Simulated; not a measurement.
# C6H2CaF3O: relaxing the atoms and harmonic vibrations

Aim: for C6H2CaF3O, 2 runs in a chain (relaxing the atoms and harmonic vibrations).

Method: DFT unrestricted B3LYP, Gaussian basis def2-TZVP.

## 1. The starting structure

Bond lengths: O1–C2 1.320 Å, C2–C3 1.392 Å, C3–C4 1.394 Å, C4–F5 1.340 Å, C4–C6 1.390 Å, C6–F7 1.340 Å, C6–C8 1.389 Å, C8–F9 1.340 Å, C2–C10 1.392 Å, C8–C10 1.392 Å, O1–Ca11 2.000 Å, C3–H12 1.084 Å, C10–H13 1.085 Å. Angles (14 of 19 angles, heavy atoms first): O1–C2–C3 119.4°, O1–C2–C10 119.6°, C3–C2–C10 120.9°, C2–O1–Ca11 180.0°, C2–C3–C4 118.9°, C3–C4–F5 119.0°, C3–C4–C6 120.8°, F5–C4–C6 120.1°, C4–C6–F7 120.2°, C4–C6–C8 119.5°, F7–C6–C8 120.3°, C6–C8–F9 120.1°, C6–C8–C10 120.6°, F9–C8–C10 119.3°.

Coordinates:

```xyz
13

O     0.0000    0.0000    2.7047
C     0.0000    0.0000    1.3847
C     0.0000   -1.2123    0.7008
C     0.0000   -1.1992   -0.6926
F     0.0000   -2.3647   -1.3544
C     0.0000    0.0005   -1.3937
F     0.0000   -0.0017   -2.7342
C     0.0000    1.2009   -0.6955
F     0.0000    2.3652   -1.3591
C     0.0000    1.2101    0.6963
Ca    0.0000    0.0000    4.7047
H     0.0000   -2.1652    1.2184
H     0.0000    2.1541    1.2320
```

## 2. Relaxing the atoms: C6H2CaF3O

input.yaml reads:

```yaml
relax:
  f_tol: 0.001
  max_steps: 200
crystal:
  periodic: [false, false, false]
  atoms:
    - { symbol: O, position_ang: [0.0, 0.0, 2.704716] }
    - { symbol: C, position_ang: [0.0, 0.0, 1.384716] }
    - { symbol: C, position_ang: [-1.0e-06, -1.212306, 0.700807] }
    - { symbol: C, position_ang: [-1.0e-06, -1.199176, -0.692647] }
    - { symbol: F, position_ang: [1.0e-05, -2.364726, -1.35436] }
    - { symbol: C, position_ang: [2.0e-06, 0.000504, -1.393746] }
    - { symbol: F, position_ang: [4.0e-06, -0.001746, -2.73418] }
    - { symbol: C, position_ang: [-2.0e-06, 1.200872, -0.695467] }
    - { symbol: F, position_ang: [2.0e-06, 2.36517, -1.359092] }
    - { symbol: C, position_ang: [0.0, 1.210107, 0.696339] }
    - { symbol: Ca, position_ang: [0.0, 0.0, 4.704716] }
    - { symbol: H, position_ang: [3.0e-06, -2.165185, 1.218388] }
    - { symbol: H, position_ang: [1.0e-06, 2.154136, 1.231976] }
magnetization:
  spin_polarized: true
  initial_magnetization: 1
basis:
  gaussian: { orbitals: def2-TZVP }
hamiltonian:
  xc: { name: B3LYP }
```

Run with:

```console
dft run input.yaml --threads 8 --pin off --max-ram 16384MiB --backend cpu --events-out ev --progress --plain --runs-dir out
```

The program printed (excerpt; [...] marks lines left out):

```text
Warning: RAYON_NUM_THREADS=8 ignored (pool sized by the plan → 8); use --threads N
[...]
Functional definition: B3LYP
[...]
2172 factors; their error is unknown
[...]
mean field -34897.61442522 eV, -1282.4636756742 hartree, gradient 8.8e-5 eV, S^2 0.750086; 0 other end points of the search recorded, 0 dependent functions left out
[...]
reference -34897.61471754 eV, -1282.4636864169 hartree; 47, 46 occupied and 311, 312 virtual orbitals, 2172 factors
relax step   1: F+E_penalty+E_count = -34897.61442522 eV  Δ(F+E_penalty+E_count) = +0.000e0 eV  max|allowed force component| = 9.988e-1 eV/Å  Δτ_max = 0.0000 Å  (43 SCF iters, accepted)
[...]
relax step   5: F+E_penalty+E_count = -34897.65614370 eV  Δ(F+E_penalty+E_count) = -2.170e-5 eV  max|allowed force component| = 1.279e-3 eV/Å  Δτ_max = 0.0009 Å  (40 SCF iters, accepted)
[...]
relax step   6: F+E_penalty+E_count = -34897.65614437 eV  Δ(F+E_penalty+E_count) = -6.682e-7 eV  max|allowed force component| = 5.833e-4 eV/Å  Δτ_max = 0.0003 Å  (40 SCF iters, accepted)
2172 factors; their error is unknown
[...]
mean field -34897.65614437 eV, -1282.4652088246 hartree, gradient 2.2e-5 eV, S^2 0.750085; 1 other end points of the search recorded, 0 dependent functions left out
[...]
reference -34897.65643742 eV, -1282.4652195940 hartree; 47, 46 occupied and 311, 312 virtual orbitals, 2172 factors
Total energy: -34897.65643742 eV, -1282.4652195940 hartree
Atom 0 at    -0.000002    -0.001520     2.733884 Å, force    -0.000014    -0.000005     0.000128 eV/Å
Atom 1 at    -0.000002    -0.001208     1.406893 Å, force     0.000065     0.000020     0.000371 eV/Å
Atom 2 at     0.000005    -1.208431     0.690375 Å, force    -0.000031    -0.000437    -0.000090 eV/Å
Atom 3 at     0.000004    -1.188207    -0.690620 Å, force    -0.000013     0.000114    -0.000289 eV/Å
Atom 4 at     0.000004    -2.346014    -1.374889 Å, force     0.000006     0.000134     0.000327 eV/Å
Atom 5 at     0.000000    -0.000539    -1.407843 Å, force     0.000024     0.000046    -0.000505 eV/Å
Atom 6 at     0.000001    -0.000217    -2.749939 Å, force    -0.000006    -0.000011     0.000583 eV/Å
Atom 7 at     0.000002     1.186791    -0.690055 Å, force    -0.000012    -0.000169    -0.000367 eV/Å
Atom 8 at    -0.000000     2.344922    -1.373774 Å, force     0.000006    -0.000131     0.000330 eV/Å
Atom 9 at     0.000003     1.206356     0.690948 Å, force    -0.000032     0.000433    -0.000044 eV/Å
Atom 10 at    -0.000004    -0.001961     4.758006 Å, force    -0.000000    -0.000006    -0.000125 eV/Å
Atom 11 at     0.000005    -2.156728     1.209078 Å, force     0.000003     0.000357    -0.000164 eV/Å
Atom 12 at     0.000001     2.154406     1.210102 Å, force     0.000002    -0.000346    -0.000154 eV/Å
Dipole moment:    -0.000002    -0.000349     1.522015 e Å
```

Wall time 94 s (8 threads of Arm Neoverse V2, shared host); peak memory 2.2 GiB.

Step by step:

| step | energy from step 1 (eV) | largest force component (eV/Å) |
| --- | --- | --- |
| 1 | 0.0000 | 0.9988 |
| 2 | -0.0352 | 0.4431 |
| 3 | -0.0415 | 0.0784 |
| 4 | -0.0417 | 0.0264 |
| 5 | -0.0417 | 0.0013 |
| 6 | -0.0417 | 0.0006 |

Step 1 is the start.

Before: Bond lengths: O1–C2 1.320 Å, C2–C3 1.392 Å, C3–C4 1.394 Å, C4–F5 1.340 Å, C4–C6 1.390 Å, C6–F7 1.340 Å, C6–C8 1.389 Å, C8–F9 1.340 Å, C2–C10 1.392 Å, C8–C10 1.392 Å, O1–Ca11 2.000 Å, C3–H12 1.084 Å, C10–H13 1.085 Å. Angles (14 of 19 angles, heavy atoms first): O1–C2–C3 119.4°, O1–C2–C10 119.6°, C3–C2–C10 120.9°, C2–O1–Ca11 180.0°, C2–C3–C4 118.9°, C3–C4–F5 119.0°, C3–C4–C6 120.8°, F5–C4–C6 120.1°, C4–C6–F7 120.2°, C4–C6–C8 119.5°, F7–C6–C8 120.3°, C6–C8–F9 120.1°, C6–C8–C10 120.6°, F9–C8–C10 119.3°.

After: Bond lengths: O1–C2 1.327 Å, C2–C3 1.404 Å, C3–C4 1.381 Å, C4–F5 1.345 Å, C4–C6 1.387 Å, C6–F7 1.342 Å, C6–C8 1.387 Å, C8–F9 1.345 Å, C2–C10 1.404 Å, C8–C10 1.381 Å, O1–Ca11 2.024 Å, C3–H12 1.081 Å, C10–H13 1.081 Å. Angles (14 of 19 angles, heavy atoms first): O1–C2–C3 120.7°, O1–C2–C10 120.7°, C3–C2–C10 118.6°, C2–O1–Ca11 180.0°, C2–C3–C4 119.9°, C3–C4–F5 119.7°, C3–C4–C6 122.0°, F5–C4–C6 118.3°, C4–C6–F7 121.1°, C4–C6–C8 117.7°, F7–C6–C8 121.1°, C6–C8–F9 118.3°, C6–C8–C10 122.0°, F9–C8–C10 119.7°.

## 3. Harmonic vibrations

It takes the final geometry of step 2.

input.yaml reads:

```yaml
crystal:
  periodic: [false, false, false]
  atoms:
    - { symbol: O, position_ang: [-1.64e-06, -0.00151986, 2.73388365] }
    - { symbol: C, position_ang: [-1.53e-06, -0.00120769, 1.40689282] }
    - { symbol: C, position_ang: [4.83e-06, -1.20843089, 0.69037484] }
    - { symbol: C, position_ang: [4.03e-06, -1.18820745, -0.69062004] }
    - { symbol: F, position_ang: [4.15e-06, -2.34601406, -1.37488873] }
    - { symbol: C, position_ang: [3.5e-07, -0.00053859, -1.40784316] }
    - { symbol: F, position_ang: [1.0e-06, -0.00021715, -2.74993883] }
    - { symbol: C, position_ang: [1.84e-06, 1.18679051, -0.69005458] }
    - { symbol: F, position_ang: [-2.2e-07, 2.34492162, -1.37377368] }
    - { symbol: C, position_ang: [2.83e-06, 1.20635636, 0.69094759] }
    - { symbol: Ca, position_ang: [-3.72e-06, -0.00196129, 4.75800612] }
    - { symbol: H, position_ang: [4.81e-06, -2.15672751, 1.20907834] }
    - { symbol: H, position_ang: [1.27e-06, 2.154406, 1.21010165] }
magnetization:
  spin_polarized: true
  initial_magnetization: 1
basis:
  gaussian: { orbitals: def2-TZVP }
hamiltonian:
  xc: { name: B3LYP }
phonons: {}
```

Run with:

```console
dft run input.yaml --threads 8 --pin off --max-ram 16384MiB --backend cpu --events-out ev --progress --plain --runs-dir out
```

The program printed (excerpt; [...] marks lines left out):

```text
Warning: RAYON_NUM_THREADS=8 ignored (pool sized by the plan → 8); use --threads N
[...]
[... 1 set-up line as earlier in the session ...]
[...]
2172 factors; their error is unknown
[...]
mean field -34897.65614436 eV, -1282.4652088245 hartree, gradient 5.6e-5 eV, S^2 0.750085; 0 other end points of the search recorded, 0 dependent functions left out
[...]
reference -34897.65643742 eV, -1282.4652195939 hartree; 47, 46 occupied and 311, 312 virtual orbitals, 2172 factors
[...]
2172 factors; their error is unknown
[...]
mean field -34897.65613414 eV, -1282.4652084488 hartree, gradient 3.3e-6 eV, S^2 0.750085; 0 other end points of the search recorded, 0 dependent functions left out
[...]
reference -34897.65642719 eV, -1282.4652192183 hartree; 47, 46 occupied and 311, 312 virtual orbitals, 2172 factors
[...]
2172 factors; their error is unknown
[...]
2172 factors; their error is unknown
mean field -34897.65593767 eV, -1282.4652012285 hartree, gradient 3.3e-6 eV, S^2 0.750085; 0 other end points of the search recorded, 0 dependent functions left out
[...]
reference -34897.65623074 eV, -1282.4652119986 hartree; 47, 46 occupied and 311, 312 virtual orbitals, 2172 factors
[...]
2172 factors; their error is unknown
mean field -34897.65592883 eV, -1282.4652009036 hartree, gradient 3.3e-6 eV, S^2 0.750085; 0 other end points of the search recorded, 0 dependent functions left out
[...]
reference -34897.65622188 eV, -1282.4652116731 hartree; 47, 46 occupied and 311, 312 virtual orbitals, 2172 factors
[...]
2172 factors; their error is unknown
[...]
mean field -34897.65593128 eV, -1282.4652009939 hartree, gradient 3.3e-6 eV, S^2 0.750085; 0 other end points of the search recorded, 0 dependent functions left out
[...]
reference -34897.65622433 eV, -1282.4652117632 hartree; 47, 46 occupied and 311, 312 virtual orbitals, 2172 factors
[...]
2172 factors; their error is unknown
```

## 4. The log goes on

The log, continued (excerpt; [...] marks lines left out):

```text
mean field -34897.65613745 eV, -1282.4652085703 hartree, gradient 3.3e-6 eV, S^2 0.750085; 0 other end points of the search recorded, 0 dependent functions left out
[...]
reference -34897.65643050 eV, -1282.4652193397 hartree; 47, 46 occupied and 311, 312 virtual orbitals, 2172 factors
[...]
2172 factors; their error is unknown
mean field -34897.65613742 eV, -1282.4652085691 hartree, gradient 3.3e-6 eV, S^2 0.750085; 0 other end points of the search recorded, 0 dependent functions left out
[...]
reference -34897.65643047 eV, -1282.4652193386 hartree; 47, 46 occupied and 311, 312 virtual orbitals, 2172 factors
[...]
2172 factors; their error is unknown
mean field -34897.65604782 eV, -1282.4652052764 hartree, gradient 3.3e-6 eV, S^2 0.750085; 0 other end points of the search recorded, 0 dependent functions left out
[...]
2172 factors; their error is unknown
[...]
mean field -34897.65604777 eV, -1282.4652052746 hartree, gradient 3.3e-6 eV, S^2 0.750085; 0 other end points of the search recorded, 0 dependent functions left out
[...]
reference -34897.65634081 eV, -1282.4652160438 hartree; 47, 46 occupied and 311, 312 virtual orbitals, 2172 factors
[...]
2172 factors; their error is unknown
mean field -34897.65609805 eV, -1282.4652071224 hartree, gradient 3.3e-6 eV, S^2 0.750085; 0 other end points of the search recorded, 0 dependent functions left out
[...]
reference -34897.65639109 eV, -1282.4652178916 hartree; 47, 46 occupied and 311, 312 virtual orbitals, 2172 factors
[...]
2172 factors; their error is unknown
mean field -34897.65609651 eV, -1282.4652070659 hartree, gradient 3.3e-6 eV, S^2 0.750085; 0 other end points of the search recorded, 0 dependent functions left out
[...]
reference -34897.65638957 eV, -1282.4652178355 hartree; 47, 46 occupied and 311, 312 virtual orbitals, 2172 factors
```

## 5. The output, continued

Output, continued (excerpt; [...] marks lines left out):

```text
[...]
2172 factors; their error is unknown
mean field -34897.65611107 eV, -1282.4652076010 hartree, gradient 3.3e-6 eV, S^2 0.750085; 0 other end points of the search recorded, 0 dependent functions left out
[...]
reference -34897.65640412 eV, -1282.4652183704 hartree; 47, 46 occupied and 311, 312 virtual orbitals, 2172 factors
[...]
2172 factors; their error is unknown
[...]
mean field -34897.65611123 eV, -1282.4652076068 hartree, gradient 3.3e-6 eV, S^2 0.750085; 0 other end points of the search recorded, 0 dependent functions left out
[...]
reference -34897.65640428 eV, -1282.4652183762 hartree; 47, 46 occupied and 311, 312 virtual orbitals, 2172 factors
[...]
2172 factors; their error is unknown
mean field -34897.65592923 eV, -1282.4652009186 hartree, gradient 3.3e-6 eV, S^2 0.750085; 0 other end points of the search recorded, 0 dependent functions left out
[...]
Atom 6 at     0.000001    -0.000217    -2.749939 Å, force    -0.000006    -0.000012     0.000584 eV/Å
Atom 7 at     0.000002     1.186791    -0.690055 Å, force    -0.000012    -0.000166    -0.000366 eV/Å
Atom 8 at    -0.000000     2.344922    -1.373774 Å, force     0.000006    -0.000132     0.000330 eV/Å
Atom 9 at     0.000003     1.206356     0.690948 Å, force    -0.000032     0.000430    -0.000043 eV/Å
Atom 10 at    -0.000004    -0.001961     4.758006 Å, force    -0.000000    -0.000006    -0.000128 eV/Å
Atom 11 at     0.000005    -2.156728     1.209078 Å, force     0.000003     0.000356    -0.000164 eV/Å
Atom 12 at     0.000001     2.154406     1.210102 Å, force     0.000002    -0.000345    -0.000154 eV/Å
Dipole moment:    -0.000002    -0.000349     1.522017 e Å
Vibrations: 50.10 52.91 144.86 217.85 257.81 267.38 275.97 313.05 356.48 359.75 500.96 520.41 580.00 654.55 656.86 675.75 702.85 810.26 844.11 847.40 1020.85 1058.28 1190.01 1208.64 1246.80 1305.53 1418.00 1466.23 1541.94 1624.38 1663.86 3207.70 3207.75 cm⁻¹, zero-point energy 1.875216 eV
```

Wall time 12 min (8 threads of Arm Neoverse V2, shared host); peak memory 2.2 GiB.

Harmonic frequencies from the force constants, with rigid motions projected out (i: imaginary):

| mode | cm⁻¹ |
| --- | --- |
| 1 | 50 |
| 2 | 53 |
| 3 | 145 |
| 4 | 218 |
| 5 | 258 |
| 6 | 268 |
| 7 | 276 |
| 8 | 313 |
| 9 | 357 |
| 10 | 360 |
| 11 | 501 |
| 12 | 521 |
| 13 | 580 |
| 14 | 655 |
| 15 | 657 |
| 16 | 676 |
| 17 | 703 |
| 18 | 810 |
| 19 | 844 |
| 20 | 848 |
| 21 | 1021 |
| 22 | 1059 |
| 23 | 1190 |
| 24 | 1209 |
| 25 | 1247 |
| 26 | 1306 |
| 27 | 1419 |
| 28 | 1467 |
| 29 | 1543 |
| 30 | 1625 |
| 31 | 1665 |
| 32 | 3208 |
| 33 | 3208 |

## 6. Results

| step | energy above the lowest (eV) | charge | 2S+1 typed | ⟨S²⟩ | dipole (D) | time |
| --- | --- | --- | --- | --- | --- | --- |
| 2 | 0.000 | 0 | 2 | 0.75 | 7.31 | 94 s |
| 3 | 0.000 | 0 | 2 | 0.75 | 7.31 | 12 min |

| quantity | value |
| --- | --- |
| harmonic frequencies (step 3) | 50 to 3208 cm⁻¹ |
| zero-point energy (step 3) | 1.876 eV |

What this shows: In step 3 all modes are real: a minimum.
